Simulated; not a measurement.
# AlTlS2 (I-III-VI2 or I-V-VI2 ordering on rocksalt lattice): maximally localised Wannier functions, part 2 of 2

Aim: build maximally localised Wannier functions for AlTlS2 (I-III-VI2 or I-V-VI2 ordering on rocksalt lattice) from several sets of trial orbitals, and check spreads and centres, and how well the models interpolate the bands. Plan: PBE, anion s p, 4×4×4; PBE, anion s p, 4×4×2; PBE, anion s p, 6×6×4; PBE, anion p, 4×4×4; PBE, all s p, disentangled, 4×4×4 (level, trial orbitals, Wannier mesh).

Plane waves, PAW; no spin-orbit coupling unless a run is so named.

**5. PBE, anion p, 4×4×4**

The input, input.yaml:

```yaml
crystal:
  lattice:
    - [4.0045938007, 0.0, 0.0]
    - [0.0, 4.0045938007, 0.0]
    - [0.0, 0.0, 5.3291993313]
  atoms:
    - { symbol: Tl, position: [0.0, 0.0, 0.0] }
    - { symbol: S, position: [0.0, 0.0, 0.5] }
    - { symbol: Al, position: [0.5, 0.5, 0.5] }
    - { symbol: S, position: [0.5, 0.5, 0.0] }
kpoints:
  mp_grid: { grid: [6, 6, 4] }
  band_path:
    path:
      - [[0.0, 0.0, 0.0], [-1.893510062816e-52, 0.5, 0.0], [0.5, 0.5, 0.0], [0.0, 0.0, 0.0], [0.0, 0.0, 0.5], [-1.893510062816e-52, 0.5, 0.5], [0.5, 0.5, 0.5], [0.0, 0.0, 0.5]]
      - [[-1.893510062816e-52, 0.5, 0.0], [-1.893510062816e-52, 0.5, 0.5]]
      - [[0.5, 0.5, 0.0], [0.5, 0.5, 0.5]]
    npoints: 10
hamiltonian:
  xc: pbe
scf:
  occupations: { method: fermi_dirac, width: 0.02 }
  n_extra_bands: 6
output:
  forces: false
  stress: false
  eigenvalues: true
  wannier:
    kmesh: [4, 4, 4]
    projections: [{ species: S, l: p, shell: 3 }]
    minimise: true
    write_hr: true
    conv_tol: 1.0e-08
    max_iter: 3000
```

Started as:

```console
$ dft run input.yaml --threads 4 --pin off --max-ram 3686MiB --backend cpu --events-out ev --progress --plain --runs-dir out
```

The program printed, cut to the lines that bear on the results:

```text
Warning: RAYON_NUM_THREADS=4 ignored (pool sized by the plan → 4); use --threads N
scf.n_extra_bands = 6 over 14 filled bands (N_el = 28.0): the run solves 20 bands
[...]
Pseudopotentials: kind: paw
Pseudopotential: Tl, paw, valence charge 13, recommended cutoff 420 eV (normal), Tl.paw
Pseudopotential: S, paw, valence charge 6, recommended cutoff 420 eV (normal), S.paw
Pseudopotential: Al, paw, valence charge 3, recommended cutoff 420 eV (normal), Al.paw
Functional definition: PBE
[...]
Crystal: 4 atoms, lattice volume = 85.463 Å³
Basis set: ecut = 420 eV, 1641 PW (Γ)
Bands: 20, of which v1, the nominal top of the filled ones, is band 14 counted from 1 (13 counted from 0)
Symmetry: 16 space group operations
Space group: P4/mmm (ITA 123), of the structure as read, at distance tolerance 4.4e-5 Å
k-points: 30 of 144
[...]
SCF iter   1: F=—  HF=-13786.670317 eV  |F-HF|=—  |Δ(HF+E_count)|=         —  Δρ=2.25e-3  dr2=5.80e-3  ethr=1.77e-3  ⟨swp⟩=6.1  Hψ=3199  notcnv=0  defer=1
[...]
WARN: eigensolver did not converge in 3 slots of this pass, the one above among them; of largest residual over every band (k=2): 1 band(s) unlocked (lowest unlocked band 19, counted from 0; max residual 6.03e-5 eV among the unlocked bands, 6.03e-5 eV over every band); of lowest unlocked [...]
the Wannier pass solved 22 of the 64 points of its mesh, and has the states at the others by symmetry: states obtained by the crystal's operations at points that were solved too leave a residual of 2.56e-13 eV (read by the count's bands and the next), within 6.67e-6 eV
NSCF: frozen V_eff on 22 k-points
the Wannier pass solved 22 of the 64 points of its mesh, and has the states at the others by symmetry: states obtained by the crystal's operations at points that were solved too leave a residual of 1.71e-13 eV (read by the count's bands and the next), within 6.67e-6 eV
SCF converged after 6 iterations
Free energy (F): -13786.669146 eV
[...]
E sigma→0 (E₀):  -13786.668034 eV
Entropy (-TS):   -0.002224 eV (-0.556 meV/atom)
Fermi energy:    8.226146 eV
[...]
--- Band table (eV; the first three rows and the last of 30) ---
  k-point 0: bands = ["-6.2315", "-5.2931", "-3.1538", "-3.0507", "-3.0388", "-3.0388", "-2.2040", "2.2104", "4.0049", "4.2205", "4.2205", "5.4057", "5.8104", "5.9276", "5.9276", "11.2729", "14.4103", "14.4103", "14.4249", "14.4249"]
[...]
Wannier search: line search 1 of at most 3000: gauge-dependent spread (as the search counts it) 0.2167856 Å², largest recent change 2.5e-2 Å² and fall left 8.9e-6 Å² against conv_tol 1.0e-8 Å², 0 stops escaped
```

It took 3.5 s on 4 threads of Arm Neoverse V1, shared host; peak memory 0.37 GiB.

The eigensolver's warning concerns residuals under 0.0001 eV, too small to move the results.

wannier.win names the bands that the functions span: combinations of 8-15 (counted from 1; 14 are filled by count, though the bands overlap). Combinations are drawn from entangled bands, so such a model needn't follow any one band.

The head of wannier.spreads.toml:

```toml
omega_i_ang2 = 15.687694980335763
omega_d_ang2 = 0.000000000000000000000000040908678811688883
omega_od_ang2 = 0.2167752902269932
omega_total_ang2 = 15.904470270562756
least_projectability = 0.7254027266608525
b_vectors_match_mmn = true
n_iter = 7
converged = true
rejected_fitted_steps = 0
```

The functions (centres in Å, on-site energies from the highest level of the last filled band):

| n | x | y | z | spread (Å²) | on-site (eV) | nearest atoms | distance (Å) |
| --- | --- | --- | --- | --- | --- | --- | --- |
| 1 | 0.000 | 0.000 | 2.665 | 3.015 | -5.959 | S2 | 0.00 |
| 2 | 0.000 | 0.000 | 2.665 | 2.381 | -5.607 | S2 | 0.00 |
| 3 | 0.000 | 0.000 | 2.665 | 2.381 | -5.607 | S2 | 0.00 |
| 4 | 2.002 | 2.002 | 0.000 | 2.517 | -5.974 | S4 | 0.00 |
| 5 | 2.002 | 2.002 | 0.000 | 2.806 | -5.385 | S4 | 0.00 |
| 6 | 2.002 | 2.002 | 0.000 | 2.806 | -5.385 | S4 | 0.00 |

The largest hoppings ⟨m, 0|H|n, R⟩, one of each Hermitian pair (signs follow the phases of the functions):

| m | n | R | distance (Å) | t (eV) |
| --- | --- | --- | --- | --- |
| 6 | 6 | 0 1 0 | 4.00 | 0.678 |
| 5 | 5 | 1 0 0 | 4.00 | 0.678 |
| 3 | 3 | 0 1 0 | 4.00 | 0.564 |
| 2 | 2 | 1 0 0 | 4.00 | 0.564 |
| 5 | 1 | 0 1 -1 | 3.89 | 0.421 |
| 5 | 1 | 1 0 0 | 3.89 | 0.421 |
| 6 | 1 | 0 1 -1 | 3.89 | -0.421 |
| 6 | 1 | 1 0 0 | 3.89 | -0.421 |
| 1 | 6 | 0 0 1 | 3.89 | 0.421 |
| 6 | 1 | 1 1 0 | 3.89 | 0.421 |
| 5 | 1 | 1 1 0 | 3.89 | 0.421 |
| 1 | 5 | 0 0 1 | 3.89 | 0.421 |
| 1 | 6 | 0 0 0 | 3.89 | -0.421 |
| 6 | 1 | 1 1 -1 | 3.89 | -0.421 |

Interpolated bands at the corners of the path, eV from the highest level of the last filled band:

| point | e1 | e2 | e3 | e4 | e5 | e6 |
| --- | --- | --- | --- | --- | --- | --- |
| Γ | -7.38 | -5.37 | -5.37 | -4.18 | -3.66 | -3.66 |
| X | -7.54 | -7.40 | -5.95 | -5.67 | -4.27 | -3.31 |
| M | -7.28 | -7.28 | -5.58 | -5.52 | -4.87 | -4.87 |
| Γ | -7.38 | -5.37 | -5.37 | -4.18 | -3.66 | -3.66 |
| Z | -6.81 | -6.24 | -4.55 | -4.55 | -4.54 | -4.54 |
| R | -9.48 | -8.35 | -4.04 | -4.03 | -3.20 | -2.91 |
| A | -6.74 | -6.24 | -6.24 | -6.22 | -6.22 | -5.53 |
| Z | -6.81 | -6.24 | -4.55 | -4.55 | -4.54 | -4.54 |
| X | -7.54 | -7.40 | -5.95 | -5.67 | -4.27 | -3.31 |
| R | -9.48 | -8.35 | -4.04 | -4.03 | -3.20 | -2.91 |
| M | -7.28 | -7.28 | -5.58 | -5.52 | -4.87 | -4.87 |
| A | -6.74 | -6.24 | -6.24 | -6.22 | -6.22 | -5.53 |

Along the path each interpolated band stays within 0.51, 0.63, 0.35, 0.57, 0.34, 0.71 eV of the nearest computed level, from the lowest band up.

**6. PBE, all s p, disentangled, 4×4×4**

input.yaml: that of step 5 with these lines changed.

```diff
@@ -22,3 +22,3 @@
   occupations: { method: fermi_dirac, width: 0.02 }
-  n_extra_bands: 6
+  n_extra_bands: 16
 output:
@@ -29,3 +29,9 @@
     kmesh: [4, 4, 4]
-    projections: [{ species: S, l: p, shell: 3 }]
+    projections:
+      - { species: S, l: s, shell: 3 }
+      - { species: S, l: p, shell: 3 }
+      - { species: Tl, l: s, shell: 6 }
+      - { species: Tl, l: p, shell: 6 }
+      - { species: Al, l: s, shell: 3 }
+      - { species: Al, l: p, shell: 3 }
     minimise: true
@@ -34 +40,6 @@
     max_iter: 3000
+    disentanglement: { window: [-16.55, 25.45], frozen_window: [1.45, 10.95] }
+  write_density: true
+  write_potential: true
+  elf: true
+  volumetric_format: npy
```

Started as:

```console
$ dft run input.yaml --threads 4 --pin off --max-ram 3686MiB --backend cpu --events-out ev --progress --plain --runs-dir out
```

The program printed:

```text
Warning: RAYON_NUM_THREADS=4 ignored (pool sized by the plan → 4); use --threads N
scf.n_extra_bands = 16 over 14 filled bands (N_el = 28.0): the run solves 30 bands
[... 10 set-up lines as earlier in the session ...]
Crystal: 4 atoms, lattice volume = 85.463 Å³
Basis set: ecut = 420 eV, 1641 PW (Γ)
Bands: 30, of which v1, the nominal top of the filled ones, is band 14 counted from 1 (13 counted from 0)
[... 2 set-up lines as earlier in the session ...]
k-points: 30 of 144
[... 10 set-up lines as earlier in the session ...]
SCF iter   1: F=—  HF=-13786.671979 eV  |F-HF|=—  |Δ(HF+E_count)|=         —  Δρ=2.26e-3  dr2=5.52e-3  ethr=1.77e-3  ⟨swp⟩=6.0  Hψ=4650  notcnv=0  defer=79
preconditioner: auto → Resta (q_TF=auto, 2.265 Å⁻¹)  ε∞=2.9  [insulator: Δε(μ)=0.093 eV  Ē_g=15.468 eV  σ=0.020 eV  W_gap=0.82  n_scr=18 (ndim 8)  ℏωp=21.3 eV  f_vac=0.000  D(μ)=0.98/eV (n_scr^D=2)  ε∞_Penn≈2.9]
SCF iter   2: F=—  HF=-13786.669405 eV  |F-HF|=—  |Δ(HF+E_count)|=   2.57e-3  Δρ=1.17e-3  dr2=1.77e-3  ethr=1.97e-5  ⟨swp⟩=2.2  Hψ=1509  notcnv=0  defer=235
SCF iter   3: F=—  HF=-13786.669183 eV  |F-HF|=—  |Δ(HF+E_count)|=   2.22e-4  Δρ=3.34e-4  dr2=1.08e-4  ethr=6.33e-6  ⟨swp⟩=2.8  Hψ=1120  notcnv=0  defer=235
SCF iter   4: F=—  HF=-13786.669151 eV  |F-HF|=—  |Δ(HF+E_count)|=   3.22e-5  Δρ=1.12e-4  dr2=1.51e-5  ethr=3.86e-7  ⟨swp⟩=2.0  Hψ=813  notcnv=0  defer=235
SCF iter   5: F=—  HF=-13786.669146 eV  |F-HF|=—  |Δ(HF+E_count)|=   4.83e-6  Δρ=1.49e-5  dr2=3.27e-7  ethr=5.39e-8  ⟨swp⟩=2.4  Hψ=1087  notcnv=0  defer=235
SCF iter   6: F=-13786.669146 eV  HF=-13786.669146 eV  |F-HF|=9.89e-9  |Δ(HF+E_count)|=   1.97e-8  Δρ=5.12e-6  dr2=2.12e-8  ethr=3.57e-10  ⟨swp⟩=8.0  Hψ=4052  notcnv=0
SCF 1 converged in 6 iterations: F = -13786.669146 eV  dr2 = 2.12e-8
NSCF: frozen V_eff on 93 k-points
NSCF: frozen V_eff on 22 k-points
WARN: eigensolver did not converge in 4 slots of this pass, the one above among them; of largest residual over every band (k=15): 2 band(s) unlocked (lowest unlocked band 28, counted from 0; max residual 2.64e-5 eV among the unlocked bands, 2.64e-5 eV over every band); of lowest unlocked band (k=15): band 28
the Wannier pass solved 22 of the 64 points of its mesh, and has the states at the others by symmetry: states obtained by the crystal's operations at points that were solved too leave a residual of 3.37e-13 eV (read by the count's bands and the next), within 6.67e-6 eV
NSCF: frozen V_eff on 22 k-points
the Wannier pass solved 22 of the 64 points of its mesh, and has the states at the others by symmetry: states obtained by the crystal's operations at points that were solved too leave a residual of 3.35e-13 eV (read by the count's bands and the next), within 6.67e-6 eV
SCF converged after 6 iterations
Free energy (F): -13786.669146 eV
Harris-Foulkes:  -13786.669146 eV  (|F-HF|=9.89e-9)
Internal energy: -13786.666923 eV  (E = F + TS)
E sigma→0 (E₀):  -13786.668035 eV
Entropy (-TS):   -0.002223 eV (-0.556 meV/atom)
Fermi energy:    8.226189 eV
--- Per-component energies (eV) ---
  E_band       = 9.025682
  E_kinetic    = 568.627524
  E_local      = -1352.009302  (includes V_loc(G=0)·N_el)
  E_nonlocal   = 385.787400
  E_hartree    = 519.893161
  E_xc         = -462.958207
  E_vxc        = -343.928206  (∫ρ·V_xc dr)
  E_paw        = -11833.776486  (= ΣΔE_a)
  E_vpaw       = -289.243459  (= ΣTr[D̂ρ^β])
  E_aug_tail   = 0.000035  (compensation charges beyond the density's cutoff)
  E_ewald      = -1612.231050
  E_smearing   = -0.002223  (= −TS)
  E_closure    = 0.000000  (closes the sum)
  Σ components = -13786.669146   (vs F -13786.669146, Δ=0.00e0)
--- Band table (eV; the first three rows and the last of 30) ---
  k-point 0: bands = ["-6.2314", "-5.2930", "-3.1536", "-3.0506", "-3.0386", "-3.0386", "-2.2038", "2.2104", "4.0050", "4.2205", "4.2205", "5.4057", "5.8103", "5.9277", "5.9277", "11.2729", "14.4104", "14.4104", "14.4249", "14.4249", "15.3703", "15.6730", "15.8690", "16.3572", "16.3572", "16.7776", "16.7890", "17.8162", "19.9793", "20.6349"]
  k-point 1: bands = ["-6.0011", "-5.3113", "-3.1531", "-3.0504", "-3.0481", "-3.0481", "-2.7492", "2.1072", "3.5896", "4.4562", "4.4562", "5.6628", "5.6628", "5.7225", "7.8679", "11.4380", "13.0714", "13.6481", "13.6481", "14.3709", "14.8531", "15.0179", "15.0179", "15.9229", "16.8497", "16.8497", "18.5354", "19.5371", "19.5462", "21.2225"]
  k-point 2: bands = ["-5.5949", "-5.4571", "-3.2924", "-3.1525", "-3.0574", "-3.0574", "-3.0502", "2.3320", "2.7219", "5.0389", "5.0389", "5.0493", "5.0493", "8.2755", "8.2973", "11.6645", "11.7222", "12.6291", "13.6264", "13.6264", "13.6572", "14.4682", "14.4682", "15.9821", "18.9810", "18.9810", "19.1821", "19.3146", "19.6557", "19.6557"]
  k-point 29: bands = ["-5.3156", "-4.8294", "-3.3573", "-3.1278", "-3.1278", "-2.8905", "-2.1001", "1.6984", "2.5913", "3.3505", "3.3505", "3.3734", "3.3734", "8.6964", "8.9128", "11.4876", "12.6948", "13.3254", "13.3254", "13.4902", "13.4902", "17.7470", "17.7470", "17.9736", "17.9736", "18.5863", "20.5341", "20.6071", "21.2884", "21.7969"]
Wannier search: line search 1 of at most 3000: gauge-dependent spread (as the search counts it) 9.5156210 Å², largest recent change 3.2e0 Å² and fall left 1.0e-2 Å² against conv_tol 1.0e-8 Å², 0 stops escaped
Wannier search: line search 100 of at most 3000: gauge-dependent spread (as the search counts it) 5.0590871 Å², largest recent change 4.3e-6 Å² and fall left 2.4e-7 Å² against conv_tol 1.0e-8 Å², 1 stop escaped
WARN: <dir> by an estimate from the overlaps, the levels of the selected subspace lie 0.022 eV from the frozen bands on average, midway between mesh points. Up to 0.02 eV counts as a good interpolation. More projections, another frozen window or a finer output.wannier.kmesh can bring them closer
WARN: <dir> 64 periodic images of 64 elements of H(R) lie 4.88e-4 to 1.95e-3 Å beyond their element's nearest image, near the 9.77e-4 Å window within which an element is shared among its images; whether they share it moves the interpolated H(k) by 6.5e-3 eV (Frobenius norm, root mean square over the Brillouin zone); at the model's own mesh points H(k) does not change
```

Run time: 8 s. Hardware: 4 threads of Arm Neoverse V1, shared host; peak memory 0.41 GiB.

The eigensolver's warning concerns residuals under 0.0001 eV, too small to move the results.

wannier.win, as written (k points left out):

```
! dft wannier90 interface
! projections by site (counted from 0) and shell: 1 3S, 3 3S, 1 3P, 3 3P, 0 6S, 0 6P, 2 3S, 2 3P
! states of the run's bands (counted from 1): 1-40
num_bands = 40
num_wann  = 16
num_iter  = 2000
conv_tol = 1e-8
conv_window = 5
dis_win_min = -16.55
dis_win_max = 25.45
dis_froz_min = 1.45
dis_froz_max = 10.95
dis_num_iter = 10000
guiding_centres = true
write_hr = true

begin unit_cell_cart
Ang
  4.0045938007  0.0  0.0
  0.0  4.0045938007  0.0
  0.0  0.0  5.3291993313
end unit_cell_cart

begin atoms_frac
Tl  0.0  0.0  0.0
S  0.0  0.0  0.5
Al  0.5  0.5  0.5
S  0.5  0.5  0.0
end atoms_frac

mp_grid = 4 4 4
```

The windows are typed on the program's own energy scale, on which the last band filled by count tops at 9.59 eV (the bands overlap, so it is not filled everywhere).

The head of wannier.spreads.toml:

```toml
omega_i_ang2 = 20.31867431479094
omega_d_ang2 = 0.0006406768037908352
omega_od_ang2 = 5.0584245910294605
omega_total_ang2 = 25.37773958262419
least_projectability = 0.905108490434118
b_vectors_match_mmn = true
n_iter = 139
converged = true
rejected_fitted_steps = 1
dis_converged = true
dis_n_iter = 108
dis_n_moved = 0
dis_level_miss = 0.021736437860724125
```

The functions (centres in Å, on-site energies from the highest level of the last filled band):

| n | x | y | z | spread (Å²) | on-site (eV) | nearest atoms | distance (Å) |
| --- | --- | --- | --- | --- | --- | --- | --- |
| 1 | -0.286 | 0.288 | 2.883 | 1.113 | -5.625 | S2 | 0.46 |
| 2 | 1.558 | 1.901 | 0.118 | 1.133 | -5.247 | S4 | 0.47 |
| 3 | -0.049 | 0.045 | 2.202 | 1.182 | -5.064 | S2 | 0.47 |
| 4 | 0.434 | 0.096 | 2.781 | 1.104 | -5.646 | S2 | 0.46 |
| 5 | -0.094 | -0.433 | 2.786 | 1.106 | -5.632 | S2 | 0.46 |
| 6 | 2.044 | 1.958 | -0.441 | 1.091 | -5.248 | S4 | 0.45 |
| 7 | 2.300 | 1.707 | 0.205 | 1.123 | -5.309 | S4 | 0.47 |
| 8 | 2.102 | 2.447 | 0.115 | 1.134 | -5.240 | S4 | 0.47 |
| 9 | 0.356 | -0.353 | 0.405 | 2.153 | -0.149 | Tl1 | 0.64 |
| 10 | 0.154 | -0.154 | -0.586 | 2.217 | 0.132 | Tl1 | 0.63 |
| 11 | -0.640 | -0.115 | 0.088 | 2.143 | -0.103 | Tl1 | 0.66 |
| 12 | 0.110 | 0.641 | 0.086 | 2.144 | -0.102 | Tl1 | 0.66 |
| 13 | 2.391 | 2.381 | 3.018 | 1.925 | -0.214 | Al3 | 0.65 |
| 14 | 2.117 | 2.117 | 2.068 | 1.921 | 0.191 | Al3 | 0.62 |
| 15 | 1.368 | 2.132 | 2.785 | 1.945 | -0.289 | Al3 | 0.66 |
| 16 | 2.120 | 1.365 | 2.781 | 1.946 | -0.284 | Al3 | 0.66 |

The largest hoppings ⟨m, 0|H|n, R⟩, one of each Hermitian pair (signs follow the phases of the functions):

| m | n | R | distance (Å) | t (eV) |
| --- | --- | --- | --- | --- |
| 1 | 3 | 0 0 0 | 0.76 | 2.964 |
| 2 | 7 | 0 0 0 | 0.77 | -2.783 |
| 7 | 8 | 0 0 0 | 0.77 | -2.779 |
| 3 | 5 | 0 0 0 | 0.76 | -2.776 |
| 3 | 4 | 0 0 0 | 0.76 | 2.774 |
| 2 | 8 | 0 0 0 | 0.77 | -2.750 |
| 3 | 9 | 0 0 0 | 1.89 | 2.681 |
| 2 | 6 | 0 0 0 | 0.74 | 2.604 |
| 6 | 8 | 0 0 0 | 0.74 | 2.603 |
| 6 | 7 | 0 0 0 | 0.74 | 2.587 |
| 1 | 4 | 0 0 0 | 0.75 | -2.536 |
| 1 | 5 | 0 0 0 | 0.75 | 2.529 |
| 4 | 5 | 0 0 0 | 0.75 | 2.527 |
| 8 | 11 | 1 1 0 | 1.92 | 2.348 |

Interpolated bands at the corners of the path, eV from the highest level of the last filled band (the lowest 8 left out):

| point | e9 | e10 | e11 | e12 | e13 | e14 | e15 | e16 |
| --- | --- | --- | --- | --- | --- | --- | --- | --- |
| Γ | -3.66 | -3.66 | 4.84 | 4.84 | 6.24 | 6.77 | 6.77 | 7.38 |
| X | -0.99 | -0.66 | 1.02 | 1.59 | 1.72 | 3.19 | 5.73 | 6.59 |
| M | -4.87 | -4.29 | 5.20 | 5.20 | 6.31 | 6.31 | 6.53 | 7.94 |
| Γ | -3.66 | -3.66 | 4.84 | 4.84 | 6.24 | 6.77 | 6.77 | 7.38 |
| Z | -1.31 | -1.29 | 2.13 | 3.04 | 4.41 | 4.41 | 5.96 | 5.96 |
| R | -0.45 | -0.09 | 0.86 | 1.00 | 1.62 | 1.63 | 1.92 | 2.30 |
| A | -0.89 | -0.68 | 1.90 | 3.13 | 4.72 | 4.72 | 5.50 | 5.50 |
| Z | -1.31 | -1.29 | 2.13 | 3.04 | 4.41 | 4.41 | 5.96 | 5.96 |
| X | -0.99 | -0.66 | 1.02 | 1.59 | 1.72 | 3.19 | 5.73 | 6.59 |
| R | -0.45 | -0.09 | 0.86 | 1.00 | 1.62 | 1.63 | 1.92 | 2.30 |
| M | -4.87 | -4.29 | 5.20 | 5.20 | 6.31 | 6.31 | 6.53 | 7.94 |
| A | -0.89 | -0.68 | 1.90 | 3.13 | 4.72 | 4.72 | 5.50 | 5.50 |

Along the path each interpolated band stays within 0.72, 1.11, 0.03, 0.01, 0.02, 0.02, 0.02, 0.02, 0.04, 0.03, 0.49, 0.40 and so on, 1.60 at most for the rest, eV of the nearest computed level, from the lowest band up; bands outside the frozen window needn't match, and between the mesh's points a coarse mesh lets the others stray too.

Misses of an eV or more mean that the model does not follow those bands.

**7. Comparison**

| run | functions | total spread (Å²) | invariant part (Å²) | mean spread (Å²) | largest miss of a band (eV) | time |
| --- | --- | --- | --- | --- | --- | --- |
| PBE, anion s p, 4×4×4 | 8 | 18.025 | 16.054 | 2.253 | 0.71 | 3.6 s |
| PBE, anion s p, 4×4×2 | 8 | 16.336 | 14.326 | 2.042 | 0.71 | 3 s |
| PBE, anion s p, 6×6×4 | 8 | 19.016 | 17.051 | 2.377 | 0.68 | 4.8 s |
| PBE, anion p, 4×4×4 | 6 | 15.904 | 15.688 | 2.651 | 0.71 | 3.5 s |
| PBE, all s p, disentangled, 4×4×4 | 16 | 25.378 | 20.319 | 1.586 | 1.60 | 8 s |

**8. What came out**

What follows sums up all 2 parts.

| quantity | value |
| --- | --- |
| total spread, PBE, anion s p, 4×4×4 | 18.03 Å² over 8 functions |
| total spread, PBE, anion s p, 4×4×2 | 16.34 Å² over 8 functions |
| total spread, PBE, anion s p, 6×6×4 | 19.02 Å² over 8 functions |
| total spread, PBE, anion p, 4×4×4 | 15.90 Å² over 6 functions |
| total spread, PBE, all s p, disentangled, 4×4×4 | 25.38 Å² over 16 functions |
| centres of the first set | 0.24 to 0.53 Å from the nearest atom |

What this shows: With PBE, anion s p, 4×4×4 the 8 functions move off the atoms, with a mean spread of 2.25 Å²; 89 % of the total is gauge invariant. The total spread goes from 16.34 Å² on 4×4×2 to 19.02 Å² on 6×6×4: finite differences in k understate it on coarse meshes, while the largest miss of a band goes from 0.71 to 0.68 eV. The disentangled models miss some band by up to 1.6 eV, which may lie outside their frozen windows.
